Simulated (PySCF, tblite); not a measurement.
# C₇H₈BFO: geometry, infrared bands and NMR shifts

Wanted: the infrared bands and NMR shifts of C₇H₈BFO (`COC1=CBC(F)=CC=C1`), by calculation.

Programs: tblite 0.8.0 and PySCF 2.14.0, with density-fitted response routines of our own. Each step states its level of theory. These are calculated values for one molecule in the gas phase, unless marked as measured. Atoms count from 0, in the outputs and in this text.

### 1 Starting geometry

18 atoms, charge 0, multiplicity 1; geometry from: force field or distance geometry start.

Bonds of the start (Å): C0–O1 1.40, O1–C2 1.37, C2–C3 1.36, C3–B4 1.56, B4–C5 1.58, C5–F6 1.35, C5–C7 1.32, C7–C8 1.46, C8–C9 1.32, C9–C2 1.46, C0–H10 1.12, C0–H11 1.13, C0–H12 1.10, C3–H13 1.08, B4–H14 1.21, C7–H15 1.09, C8–H16 1.09, C9–H17 1.10.

### 2 Optimising the geometry with GFN2-xTB

Job settings and geometry (Å):

```
{"job": {"kind": "relax", "xc": "GFN2-xTB", "basis": "xTB"}, "charge": 0, "multiplicity": 1}
C      3.048300    -0.594100    -0.028000
O      2.061400     0.275700     0.450500
C      0.717800     0.248900     0.180400
C      0.182200     1.495900     0.203400
B     -1.321200     1.810200    -0.054200
C     -2.537500     0.809400     0.014100
F     -3.767600     1.353500     0.154200
C     -2.417900    -0.504700    -0.041200
C     -1.221300    -1.329500    -0.192700
C      0.059600    -1.028800    -0.101000
H      4.015200    -0.259600     0.427200
H      2.845800    -1.600400     0.438700
H      3.096400    -0.637100    -1.124100
H      0.857400     2.305600     0.443200
H     -1.613900     2.977500    -0.134700
H     -3.338700    -1.090700     0.032400
H     -1.446400    -2.373700    -0.416200
H      0.771500    -1.851700    -0.263700
```

Run with:

```console
$ OMP_NUM_THREADS=1 python probes_run.py task.json out
```

This one command runs all jobs of the session in turn.

What it wrote:

```text
step      E/eV     max force
  0    -789.76744    2.797
  1    -790.03178    1.298
  2    -790.11466    0.750
  3    -790.17823    0.490
  4    -790.20265    0.368
  5    -790.21346    0.222
  6    -790.21765    0.143
  7    -790.22329    0.182
  8    -790.22902    0.257
  9    -790.23531    0.180
 10    -790.24000    0.156
 11    -790.24338    0.123
 12    -790.24622    0.131
 13    -790.24927    0.155
 14    -790.25290    0.150
 15    -790.25740    0.166
 16    -790.26259    0.196
 17    -790.26770    0.177
 18    -790.27204    0.142
 19    -790.27580    0.150
 20    -790.28005    0.143
 21    -790.28521    0.151
 22    -790.29022    0.153
 23    -790.29430    0.143
 24    -790.29761    0.132
 25    -790.30057    0.107
 26    -790.30326    0.114
 27    -790.30551    0.093
 28    -790.30757    0.117
 29    -790.31007    0.140
 30    -790.31318    0.149
 31    -790.31620    0.119
 32    -790.31849    0.089
 33    -790.32018    0.101
 34    -790.32177    0.111
 35    -790.32305    0.130
 36    -790.32483    0.091
 37    -790.32678    0.110
 38    -790.32906    0.130
 39    -790.33085    0.105
 40    -790.33234    0.077
 41    -790.33316    0.069
 42    -790.33376    0.062
 43    -790.33427    0.058
 44    -790.33461    0.032
 45    -790.33478    0.030
 46    -790.33489    0.024
 47    -790.33499    0.024
 48    -790.33505    0.019
 49    -790.33509    0.017
 50    -790.33512    0.016
 51    -790.33517    0.016
 52    -790.33525    0.018
 53    -790.33530    0.015
 54    -790.33534    0.016
 55    -790.33538    0.016
 56    -790.33543    0.016
 57    -790.33547    0.014
 58    -790.33551    0.012
 59    -790.33553    0.012
 60    -790.33557    0.012
 61    -790.33559    0.010
 62    -790.33561    0.009
```

Step by step: (not every step is listed)

```csv
step,energy from step 0 (eV),largest force (eV/Å)
0,0.0000,2.7973
1,-0.2643,1.2976
2,-0.3472,0.7496
3,-0.4108,0.4899
4,-0.4352,0.3677
5,-0.4460,0.2218
6,-0.4502,0.1435
7,-0.4559,0.1820
8,-0.4616,0.2574
12,-0.4788,0.1314
16,-0.4952,0.1963
20,-0.5126,0.1435
24,-0.5302,0.1323
28,-0.5401,0.1167
32,-0.5511,0.0887
36,-0.5574,0.0907
40,-0.5649,0.0771
44,-0.5672,0.0323
48,-0.5676,0.0187
52,-0.5678,0.0180
56,-0.5680,0.0160
57,-0.5680,0.0141
58,-0.5681,0.0121
59,-0.5681,0.0124
60,-0.5681,0.0124
61,-0.5682,0.0103
62,-0.5682,0.0088
```

Close pairs (by a distance rule), those that changed most:

```csv
bond,before (Å),after (Å),change (Å)
C7–C8,1.461,1.405,-0.056
C3–B4,1.557,1.504,-0.053
B4–C5,1.577,1.527,-0.050
C8–C9,1.319,1.366,+0.047
C2–C9,1.465,1.418,-0.047
C5–C7,1.321,1.364,+0.043
B4–H14,1.206,1.172,-0.034
C0–H11,1.128,1.095,-0.033
```

The final coordinates are the input of the step that follows.

### 3 Harmonic vibrations with GFN2-xTB

Job settings and geometry (Å):

```
{"job": {"kind": "ir", "xc": "GFN2-xTB", "basis": "xTB"}, "charge": 0, "multiplicity": 1}
C      2.956781    -0.682561     0.025926
O      2.106788     0.433859     0.125954
C      0.748217     0.322090     0.057465
C      0.103118     1.533161     0.189642
B     -1.360530     1.880434     0.187518
C     -2.441533     0.815150     0.021112
F     -3.732327     1.250760     0.040625
C     -2.338186    -0.534663    -0.146608
C     -1.164873    -1.305449    -0.214513
C      0.151566    -0.950141    -0.130890
H      3.964492    -0.281883     0.130727
H      2.777237    -1.407373     0.826716
H      2.871091    -1.177915    -0.946868
H      0.812070     2.345301     0.319035
H     -1.696429     2.994826     0.323344
H     -3.268020    -1.086490    -0.240755
H     -1.341368    -2.365522    -0.357857
H      0.843148    -1.777265    -0.222229
```

What it wrote:

```text
mode    cm-1     km/mol
  1      47.1      0.04
  2     114.6      5.10
  3     163.6      0.52
  4     234.9      0.38
  5     246.2      0.12
  6     277.0      0.24
  7     292.3      0.96
  8     331.2      3.14
  9     362.3      2.04
 10     414.2      3.48
 11     485.5      0.07
 12     516.5      2.88
 13     598.9      0.04
 14     628.5     26.93
 15     689.8      1.20
 16     739.9     19.68
 17     793.6     58.07
 18     821.8      5.32
 19     878.5     11.08
 20     880.2     11.68
 21     918.7     34.31
 22     939.2      1.87
 23     995.6     41.58
 24    1041.3     23.78
 25    1085.7    282.89
 26    1115.1      2.10
 27    1140.0     59.67
 28    1160.6     40.39
 29    1184.3    208.91
 30    1244.1     25.94
 31    1310.0     22.73
 32    1339.0      6.20
 33    1362.3     74.19
 34    1403.4      3.66
 35    1448.5     73.38
 36    1467.5     39.72
 37    1477.6      6.49
 38    1486.1      0.67
 39    1568.8    113.94
 40    1598.5     12.93
 41    2637.1    162.41
 42    2931.4     40.03
 43    2942.4     31.07
 44    3022.6     13.96
 45    3033.9      8.39
 46    3036.5     28.28
 47    3046.6     30.59
 48    3077.6     21.66
```

The strongest bands and the atoms that carry them (share of the mass-weighted mode):

```csv
cm⁻¹,km/mol,atoms
794,58.1,"H17 32 %, H16 23 %, C9 13 %, C2 11 %"
1086,282.9,"C5 31 %, H15 14 %, F6 11 %"
1140,59.7,C5 22 %
1184,208.9,"O1 33 %, C2 28 %, H13 11 %"
1362,74.2,"H15 39 %, C5 25 %, B4 12 %"
1448,73.4,"C9 28 %, C2 20 %, H16 14 %, C5 12 %"
1569,113.9,"C2 25 %, C7 22 %, C3 20 %, C8 18 %"
2637,162.4,H14 92 %
```

### 4 NMR shieldings: PBE0/pcSseg-1

Settings changed since step 3:

```diff
@@ -1,2 +1,2 @@
-{"job": {"kind": "ir", "xc": "GFN2-xTB", "basis": "xTB"}, "charge": 0, "multiplicity": 1}
+{"job": {"kind": "nmr", "xc": "PBE0", "basis": "pcSseg-1"}, "charge": 0, "multiplicity": 1}
 C      2.956781    -0.682561     0.025926
```

With the program's defaults for keys left out, this is: GIAO PBE0/pcSseg-1 NMR shielding, non-relativistic, gas phase.

What it wrote:

```text
coarse grid: 15824 points
cycle   1  E = -470.6808792711  dE =  1.605e+00  |g| = 6.698e-01  |ddm| = 4.058e+00
cycle   2  E = -470.6070294983  dE =  7.385e-02  |g| = 9.259e-01  |ddm| = 1.417e+00
cycle   3  E = -470.7694647211  dE = -1.624e-01  |g| = 1.257e-01  |ddm| = 8.761e-01
cycle   4  E = -470.7728171980  dE = -3.352e-03  |g| = 4.806e-02  |ddm| = 1.479e-01
cycle   5  E = -470.7733538895  dE = -5.367e-04  |g| = 1.871e-02  |ddm| = 6.056e-02
cycle   6  E = -470.7734494163  dE = -9.553e-05  |g| = 4.348e-03  |ddm| = 2.209e-02
cycle   7  E = -470.7734537248  dE = -4.308e-06  |g| = 1.498e-03  |ddm| = 4.645e-03
final grid: 155456 points
cycle   8  E = -470.8474354072  dE = -3.624e-05  |g| = 1.282e-02  |ddm| = 4.769e-02
cycle   9  E = -470.8473911106  dE =  4.430e-05  |g| = 2.033e-02  |ddm| = 2.495e-02
cycle  10  E = -470.8474676646  dE = -7.655e-05  |g| = 1.890e-03  |ddm| = 1.624e-02
cycle  11  E = -470.8474684538  dE = -7.891e-07  |g| = 2.623e-04  |ddm| = 1.942e-03
cycle  12  E = -470.8474684659  dE = -1.216e-08  |g| = 1.370e-04  |ddm| = 3.287e-04
cycle  13  E = -470.8474684701  dE = -4.154e-09  |g| = 3.454e-05  |ddm| = 1.272e-04
cycle  14  E = -470.8474684703  dE = -2.639e-10  |g| = 8.574e-06  |ddm| = 3.518e-05
converged SCF energy = -470.8474684703

GIAO shielding tensors (ppm)
atom      isotropic    diamagn.    paramagn.     s11        s22        s33       span
  0 C      131.576     244.801    -113.225    105.552    112.241    176.935     71.383
  1 O      198.822     396.653    -197.831     88.681    253.047    254.737    166.055
  2 C        6.927     256.021    -249.094    -89.225      6.439    103.568    192.794
  3 C       40.556     256.795    -216.240    -82.876     35.402    169.140    252.016
  4 B       63.116     193.676    -130.560     15.287     42.316    131.744    116.457
  5 C      -19.865     257.594    -277.459   -147.605     15.089     72.920    220.524
  6 F      225.062     478.497    -253.434    120.702    212.747    341.738    221.036
  7 C       51.980     253.219    -201.239    -49.111     55.114    149.936    199.047
  8 C       45.589     256.474    -210.884    -74.715     40.184    171.299    246.014
  9 C       64.068     261.918    -197.850    -32.227     54.025    170.405    202.633
 10 H       27.280      27.184       0.096     22.737     26.106     32.998     10.261
 11 H       27.882      29.303      -1.421     24.372     25.677     33.596      9.223
 12 H       27.865      29.222      -1.357     24.365     25.611     33.620      9.255
 13 H       23.396      31.631      -8.235     19.982     20.626     29.579      9.596
 14 H       25.479      29.341      -3.862     23.688     23.914     28.837      5.149
 15 H       23.948      28.742      -4.794     20.133     23.320     28.391      8.258
 16 H       24.029      30.635      -6.607     19.633     23.829     28.625      8.992
 17 H       24.763      34.532      -9.768     19.740     23.468     31.082     11.341
```

Run time: 50 s. Hardware: 1 thread of Arm Neoverse V1, shared host; peak memory 0.94 GiB.

Shifts follow as δ = σ(reference) − σ, with reference shieldings (ppm) from runs at the same level and on the same kind of geometry: 1H TMS 31.72, 13C TMS 186.9, 19F CFCl3 170.9, 17O H2O 336.1, 11B BF3·OEt2 100.1. The references are single molecules in the gas phase, so shifts against H2O, NH3, PH3, H3PO4 or CFCl3 are not on the usual liquid scales and can be off by tens of ppm. Atoms listed in one row are averaged.

```csv
atoms,environment,σ (ppm),δ (ppm),δ scaled to CDCl3
C5,fully substituted alkene carbon,-19.9,206.8,199.9
C2,alkene carbon bearing oxygen,6.9,180.0,173.8
C3,β carbon of an enol-ether or enamine type C=C,40.6,146.4,140.9
C8,alkene CH,45.6,141.3,136.0
C7,alkene CH,52.0,134.9,129.8
C9,alkene CH,64.1,122.9,118.0
C0,methyl carbon bonded to O,131.6,55.3,52.1
H13,hydrogen on a β carbon of an enol-ether or enamine type C=C,23.40,8.32,7.95
H15,hydrogen on an alkene CH,23.95,7.77,7.43
H16,hydrogen on an alkene CH,24.03,7.69,7.35
H17,hydrogen on an alkene CH,24.76,6.95,6.66
H14,"hydrogen on a boron bonded to 2 C, in a 7-membered ring",25.48,6.24,–
"H10, H11, H12",hydrogen on a methyl carbon bonded to O,27.68,4.04,3.92
O1,ether oxygen,198.8,137.3,–
B4,"boron bonded to 2 C, H, in a 7-membered ring",63.1,37.0,–
F6,vinylic fluorine,225.1,-54.1,–
```

The scaled column applies a straight-line fit of computed shieldings to shifts measured in CDCl3, and one for carbons that bear F (root-mean-square error 0.16 ppm for H, 1.9 ppm for C).

Charges from the same density, by scheme (e):

```csv
atoms,Mulliken,IAO,Hirshfeld,ESP fit
C0,-0.04,-0.21,-0.03,-0.13
O1,-0.48,-0.32,-0.09,-0.31
C2,0.28,0.25,0.10,0.51
C3,-0.34,-0.28,-0.13,-0.56
B4,0.33,-0.05,0.04,0.25
C5,0.14,0.23,0.05,0.13
F6,-0.29,-0.27,-0.09,-0.20
C7,-0.12,-0.17,-0.06,-0.10
C8,-0.07,-0.11,-0.02,-0.24
C9,-0.21,-0.19,-0.06,-0.21
```

Mayer bond orders: C0–O1 0.90, O1–C2 1.03, C2–C3 1.50, C3–B4 1.19, B4–C5 1.07, C5–F6 0.85, C5–C7 1.53, C7–C8 1.33, C8–C9 1.62, C9–C2 1.22.

Ring of atoms C2, C3, B4, C5, C7, C8, C9: NICS(0) -5.3, NICS(1) -7.6, NICS(1)zz -18.7 ppm (means of both faces).

### 5 What came out

```
                                                              quantity                                               value
                             strongest single infrared mode (GFN2-xTB)                               1086 cm⁻¹, 283 km/mol
                                          zero-point energy (GFN2-xTB)                                       83.7 kcal/mol
                                13C shifts against TMS (PBE0/pcSseg-1)  206.8, 180.0, 146.4, 141.3, 134.9, 122.9, 55.3 ppm
1H shifts against TMS (PBE0/pcSseg-1, means over atoms taken as alike)              8.32, 7.77, 7.69, 6.95, 6.24, 4.04 ppm
                                17O shifts against H2O (PBE0/pcSseg-1)                                           137.3 ppm
                           11B shifts against BF3·OEt2 (PBE0/pcSseg-1)                                            37.0 ppm
                              19F shifts against CFCl3 (PBE0/pcSseg-1)                                           -54.1 ppm
```

**Reading.** The optimisation took 62 steps and gained 0.568 eV; among the close pairs (by a distance rule), C7–C8 changed most, from 1.461 to 1.405 Å. All 48 modes are real, so the xTB geometry is a minimum. The strongest single mode, at 1086 cm⁻¹, has its largest shares on C5, H15 and F6 (the list is cut at 3 atoms). GFN2-xTB is a fitted tight-binding method: band positions and strengths are rough. Its intensities can rank the bands wrongly. NICS(1)zz of -19 ppm above the planar ring from C2 marks a diatropic (aromatic) ring current.
